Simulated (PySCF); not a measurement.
# C₄H₆FNO₂S: a tour of settings, part 2 of 2

PySCF 2.14.0. Atoms count from 0.

## Step 4: Indirect couplings: KT2/6-31G*

Job settings and geometry (Å):

```
{"job": {"kind": "j", "xc": "KT2", "basis": "6-31G*"}, "charge": 0, "multiplicity": 1}
C     -2.078714     0.203819    -0.420468
S     -0.898585     0.545168     0.904407
O     -1.475210     0.139077     2.151962
O     -0.417107     1.892626     0.784180
C      0.536931    -0.559829     0.576845
C      1.378825     0.060978    -0.519902
F      0.728481    -0.081427    -1.731904
C      2.692583    -0.557127    -0.601942
N      3.717096    -1.056285    -0.657728
H     -2.906690     0.889641    -0.290512
H     -2.414681    -0.818466    -0.310878
H     -1.596996     0.369423    -1.374456
H      0.162295    -1.541120     0.297809
H      1.088739    -0.621267     1.511330
H      1.478621     1.142778    -0.340655
```

With the program's defaults for keys left out, this is: KT2/6-31G* indirect spin-spin coupling, non-relativistic, gas phase.

The program printed:

```text
coarse grid: 14008 points
cycle   1  E = -869.0746229448  dE =  1.911e+00  |g| = 1.410e+00  |ddm| = 4.249e+00
cycle   2  E = -866.5805335917  dE =  2.494e+00  |g| = 3.677e+00  |ddm| = 6.528e+00
cycle   3  E = -869.4125114783  dE = -2.832e+00  |g| = 4.659e-01  |ddm| = 5.614e+00
cycle   4  E = -869.4458740001  dE = -3.336e-02  |g| = 3.080e-01  |ddm| = 7.358e-01
cycle   5  E = -869.4601576118  dE = -1.428e-02  |g| = 1.849e-01  |ddm| = 3.697e-01
cycle   6  E = -869.4678425309  dE = -7.685e-03  |g| = 2.902e-02  |ddm| = 1.668e-01
cycle   7  E = -869.4680034979  dE = -1.610e-04  |g| = 1.038e-02  |ddm| = 3.293e-02
cycle   8  E = -869.4680229811  dE = -1.948e-05  |g| = 3.224e-03  |ddm| = 1.202e-02
cycle   9  E = -869.4680249347  dE = -1.954e-06  |g| = 1.539e-03  |ddm| = 4.744e-03
final grid: 133824 points
cycle  10  E = -869.3242572778  dE = -1.121e-04  |g| = 2.139e-02  |ddm| = 5.993e-02
cycle  11  E = -869.3240188903  dE =  2.384e-04  |g| = 4.178e-02  |ddm| = 5.589e-02
cycle  12  E = -869.3243357597  dE = -3.169e-04  |g| = 5.764e-03  |ddm| = 4.088e-02
cycle  13  E = -869.3243429712  dE = -7.212e-06  |g| = 1.522e-03  |ddm| = 6.787e-03
cycle  14  E = -869.3243434076  dE = -4.364e-07  |g| = 5.121e-04  |ddm| = 1.569e-03
cycle  15  E = -869.3243434596  dE = -5.201e-08  |g| = 1.943e-04  |ddm| = 6.025e-04
cycle  16  E = -869.3243434668  dE = -7.175e-09  |g| = 6.654e-05  |ddm| = 2.312e-04
cycle  17  E = -869.3243434677  dE = -8.822e-10  |g| = 2.506e-05  |ddm| = 8.703e-05
converged SCF energy = -869.3243434677

Indirect spin-spin couplings (Hz)
  i      j    bonds     total        FC       PSO       DSO        SD
  0 C    6 F    4      5.709     5.428    -0.128     0.214     0.195
  0 C    9 H    1    152.166   150.713     0.546     0.908         -
  0 C   10 H    1    148.497   146.957     0.615     0.925         -
  0 C   11 H    1    150.969   149.493     0.503     0.973         -
  0 C   12 H    3     -1.333    -1.442    -0.093     0.202         -
  0 C   13 H    3      1.404     1.663     0.188    -0.447         -
  0 C   14 H    4      0.161     0.223     0.034    -0.096         -
  1 S    6 F    3     -1.394    -1.327    -0.102     0.049    -0.015
  1 S    9 H    2     -2.018    -1.986    -0.076     0.044         -
  1 S   10 H    2     -0.914    -0.926    -0.034     0.046         -
  1 S   11 H    2     -0.979    -0.995    -0.038     0.054         -
  1 S   12 H    2      0.090     0.047    -0.023     0.066         -
  1 S   13 H    2     -1.505    -1.510    -0.060     0.065         -
  1 S   14 H    3      1.865     1.846    -0.071     0.091         -
  2 O    9 H    3      0.285     0.144     0.071     0.070         -
  2 O   10 H    3     -0.031    -0.001    -0.026    -0.004         -
  2 O   11 H    3     -1.035    -1.575     0.176     0.364         -
  2 O   12 H    3      0.052     0.035    -0.034     0.051         -
  2 O   13 H    3      0.263     0.189     0.134    -0.059         -
  2 O   14 H    4      0.303     0.059     0.005     0.238         -
  3 O    6 F    4     -0.490    -0.117    -0.458    -0.009     0.095
  3 O    9 H    3      0.304     0.170     0.099     0.035         -
  3 O   10 H    3     -0.990    -1.516     0.152     0.374         -
  3 O   11 H    3     -0.005     0.002    -0.017     0.010         -
  3 O   12 H    3      0.014    -0.438     0.113     0.338         -
  3 O   13 H    3      0.095     0.037    -0.026     0.084         -
  3 O   14 H    4      0.383     0.635     0.153    -0.405         -
  4 C    6 F    2     19.311    18.474    -0.475     0.169     1.143
  4 C    9 H    3      2.668     2.934     0.169    -0.435         -
  4 C   10 H    3     -1.359    -1.378    -0.092     0.112         -
  4 C   11 H    3     -1.487    -1.501    -0.115     0.130         -
  4 C   12 H    1    157.438   155.939     0.249     1.251         -
  4 C   13 H    1    158.938   157.482     0.227     1.229         -
  4 C   14 H    2     -3.323    -3.462    -0.038     0.176         -
  5 C    6 F    1   -196.233  -238.196    23.510     1.143    17.310
  5 C    9 H    4     -0.325    -0.190     0.129    -0.264         -
  5 C   12 H    2     -4.345    -4.361    -0.129     0.144         -
  5 C   13 H    2      2.625     2.514    -0.066     0.177         -
  5 C   14 H    1    180.547   179.686    -0.625     1.486         -
  6 F    7 C    2     15.044    17.857    -2.635     0.182    -0.360
  6 F    8 N    3     -2.185    -4.053     1.392     0.124     0.352
  6 F    9 H    5      0.902     1.158     0.244    -0.613     0.113
  6 F   10 H    5     -0.775    -0.678    -0.286     0.138     0.052
  6 F   11 H    5      3.331     2.904    -2.352     2.340     0.439
  6 F   12 H    3     10.197     9.594     0.462     0.603    -0.462
  6 F   13 H    3     28.970    30.988    -0.191    -1.672    -0.157
  6 F   14 H    2     43.771    41.363     6.572    -0.154    -4.010
  7 C    9 H    5      0.207     0.301     0.147    -0.242         -
  7 C   12 H    3      1.098     1.014    -0.059     0.142         -
  7 C   13 H    3      1.184     1.020    -0.154     0.317         -
  7 C   14 H    2     -4.024    -4.042    -0.147     0.165         -
  8 N   14 H    3     -2.365    -2.183    -0.348     0.166         -
  9 H   10 H    2    -17.718   -16.942     1.382    -2.158         -
  9 H   11 H    2    -17.956   -17.224     1.280    -2.012         -
  9 H   12 H    4     -0.222     0.447     0.645    -1.314         -
  9 H   13 H    4      2.456     3.548     0.919    -2.011         -
  9 H   14 H    5     -0.500    -0.003     0.427    -0.923         -
 10 H   11 H    2    -15.168   -14.387     1.300    -2.081         -
 10 H   12 H    4      1.022     0.281    -1.063     1.804         -
 10 H   13 H    4     -0.669    -0.084     0.532    -1.117         -
 10 H   14 H    5     -0.673    -0.069     0.612    -1.216         -
 11 H   12 H    4      0.274     0.111    -0.376     0.539         -
 11 H   13 H    4     -0.500     0.290     0.789    -1.579         -
 12 H   13 H    2    -18.436   -18.021     1.002    -1.416         -
 12 H   14 H    3     10.805    11.689     1.418    -2.302         -
 13 H   14 H    3      0.201     0.175     0.029    -0.004         -
```

It took 47 s on 1 thread of Arm Neoverse N1, shared host; peak memory 0.52 GiB.

The basis is not made for couplings: without tight functions at the nuclei these values are rough.

Key values: J(C5,F6) -196.2 Hz, J(C5,H14) 180.5 Hz, J(C4,H13) 158.9 Hz (means over like pairs).

## Step 5: NMR shieldings: LC-wPBE/pcSseg-1

Settings changed since step 4:

```diff
@@ -1,2 +1,2 @@
-{"job": {"kind": "j", "xc": "KT2", "basis": "6-31G*"}, "charge": 0, "multiplicity": 1}
+{"job": {"kind": "nmr", "xc": "LC-wPBE", "basis": "pcSseg-1", "pop": true, "scf": {"conv": 1e-11}}, "charge": 0, "multiplicity": 1}
 C     -2.078714     0.203819    -0.420468
```

With the program's defaults for keys left out, this is: GIAO LC-wPBE/pcSseg-1 NMR shielding, non-relativistic, gas phase.

The program printed:

```text
final grid: 133824 points
cycle   1  E = -858.3039855544  dE =  2.407e+00  |g| = 1.449e+00  |ddm| = 3.686e+00
cycle   2  E = -858.0079241190  dE =  2.961e-01  |g| = 2.018e+00  |ddm| = 2.564e+00
cycle   3  E = -858.7160800092  dE = -7.082e-01  |g| = 9.896e-02  |ddm| = 1.501e+00
cycle   4  E = -858.7173234675  dE = -1.243e-03  |g| = 7.895e-02  |ddm| = 1.115e-01
cycle   5  E = -858.7184439303  dE = -1.120e-03  |g| = 1.879e-02  |ddm| = 6.286e-02
cycle   6  E = -858.7185190822  dE = -7.515e-05  |g| = 6.081e-03  |ddm| = 1.776e-02
cycle   7  E = -858.7185269201  dE = -7.838e-06  |g| = 1.684e-03  |ddm| = 6.878e-03
cycle   8  E = -858.7185275804  dE = -6.603e-07  |g| = 6.639e-04  |ddm| = 2.155e-03
cycle   9  E = -858.7185276748  dE = -9.440e-08  |g| = 1.117e-04  |ddm| = 9.673e-04
cycle  10  E = -858.7185276798  dE = -5.028e-09  |g| = 3.446e-05  |ddm| = 2.761e-04
cycle  11  E = -858.7185276802  dE = -4.036e-10  |g| = 2.311e-05  |ddm| = 7.248e-05
cycle  12  E = -858.7185276804  dE = -1.369e-10  |g| = 6.183e-06  |ddm| = 3.108e-05
cycle  13  E = -858.7185276804  dE = -8.413e-12  |g| = 2.800e-06  |ddm| = 9.619e-06
converged SCF energy = -858.7185276804

GIAO shielding tensors (ppm)
atom      isotropic    diamagn.    paramagn.     s11        s22        s33       span
  0 C      140.731     256.528    -115.796    112.546    118.739    190.908     78.362
  1 S      214.056    1052.095    -838.039     49.337    202.013    390.817    341.479
  2 O      130.137     397.626    -267.489     74.464    122.332    193.615    119.150
  3 O      137.406     401.639    -264.233     75.817    129.323    207.076    131.259
  4 C      125.732     259.739    -134.007     99.047    118.940    159.210     60.163
  5 C      111.483     242.728    -131.245     80.854     95.233    158.362     77.509
  6 F      401.747     475.177     -73.430    380.142    386.430    438.670     58.527
  7 C       67.750     261.234    -193.484    -50.242    -46.625    300.116    350.358
  8 N      -49.342     338.293    -387.635   -219.074   -200.061    271.109    490.184
  9 H       28.724      27.540       1.184     26.051     26.104     34.017      7.966
 10 H       29.257      30.659      -1.402     26.636     26.964     34.172      7.536
 11 H       28.901      31.944      -3.044     24.745     29.656     32.301      7.556
 12 H       28.456      33.303      -4.846     25.976     28.625     30.768      4.792
 13 H       28.909      32.261      -3.352     24.869     29.106     32.752      7.883
 14 H       25.824      29.010      -3.186     22.240     26.785     28.445      6.205
```

It took 81 s on 1 thread of Arm Neoverse N1, shared host; peak memory 0.89 GiB.

In short: δ C7 123.3, C5 79.5, C4 65.3, C0 50.3, H14 5.96, H12 3.32 ppm.

## Step 6: NMR shieldings: PBE0/cc-pVDZ-PP

Settings changed since step 5:

```diff
@@ -1,2 +1,2 @@
-{"job": {"kind": "nmr", "xc": "LC-wPBE", "basis": "pcSseg-1", "pop": true, "scf": {"conv": 1e-11}}, "charge": 0, "multiplicity": 1}
+{"job": {"kind": "nmr", "xc": "PBE0", "basis": "cc-pVDZ-PP", "pop": true, "scf": {"max_cycle": 3}}, "charge": 0, "multiplicity": 1}
 C     -2.078714     0.203819    -0.420468
```

Method: PBE0/cc-pVDZ-PP.

The program printed:

```text
KeyError: 'Element c (Z=6) not found in basis cc-pVDZ-PP version 0'
```

Wall time 0.02 s (1 thread of Arm Neoverse N1, shared host).

Why it failed: The basis cc-pVDZ-PP has no functions for an element of the molecule, so the input was refused before any integral. The remedy is to choose a basis that covers all elements.

## Step 7: Side by side: spin-spin couplings

Couplings (Hz), each a mean over the pairs like the one named, with basis size and wall time:

```csv
run,C5–F6,C5–H14,C4–H13,C4–H12,C0–H9,F6–C7,F6–H14,functions,time
LDA/def2-SVPD,-352.3,168.9,159.4,155.5,149.8,47.2,45.9,244,61 s
KT2/6-31G*,-196.2,180.5,158.9,157.4,150.5,15.0,43.8,142,47 s
```

## Step 8: Comparing the runs: NMR shifts

Shifts (ppm) of some atoms, chosen among heavy atoms and hydrogens apart, means over like atoms, with basis size and wall time:

```csv
run,C7,H14,H9,O2,O3,F6,N8,functions,time
PBE0/6-31++G**,107.9,6.28,2.67,195.2,190.9,-196.2,281.0,202,58 s
LC-wPBE/pcSseg-1,123.3,5.96,2.82,210.0,202.8,-201.3,318.9,190,81 s
```

## Step 9: Summary of results

This closing draws on all 2 parts.

| quantity | value |
| --- | --- |
| largest coupling of the table (LDA/def2-SVPD) | 1J(C,F) C5–F6, -352.3 Hz |
| 13C shifts against TMS (PBE0/6-31++G**) | 107.9, 77.1, 62.4, 45.9 ppm |
| 1H shifts against TMS (PBE0/6-31++G**, means over atoms taken as alike) | 6.28, 3.34, 2.79, 2.67 ppm |
| 17O shifts against H2O (PBE0/6-31++G**) | 195.2, 190.9 ppm |
| 19F shifts against CFCl3 (PBE0/6-31++G**) | -196.2 ppm |
| 15N shifts against NH3 (PBE0/6-31++G**) | 281.0 ppm |
| shieldings of S (PBE0/6-31++G**) | S1 269.8 ppm |
| range of J(C5,F6), mean over like pairs | -352.3 to -196.2 Hz |
| range of the shift of N8 | 281.0 to 318.9 ppm |
| property runs in this session | 5, of which 1 failed and 0 gave unsound results |

What this shows: Single values in the summary come from the first run of each kind that ended normally (LDA/def2-SVPD; PBE0/6-31++G**), which need not be the best level. Of the pairs tabulated at LDA/def2-SVPD, C5–F6 couples most strongly (-352.3 Hz; Fermi contact -397.2 Hz). Couplings across rotatable bonds belong to this one conformer; where others are populated, the observed values are averages. At PBE0/6-31++G**: Shielding is most anisotropic at N8 (span 427 ppm, paramagnetic term -328 ppm). The coupling C5–F6, as a mean over pairs of its kind, runs from -352.3 Hz (LDA/def2-SVPD) to -196.2 Hz (KT2/6-31G*). Among the atoms with a shift in every run: Across the 2 runs the shift of N8 moves most, between 281.0 (PBE0/6-31++G**) and 318.9 ppm (LC-wPBE/pcSseg-1). Couplings from bases without tight functions are rough.
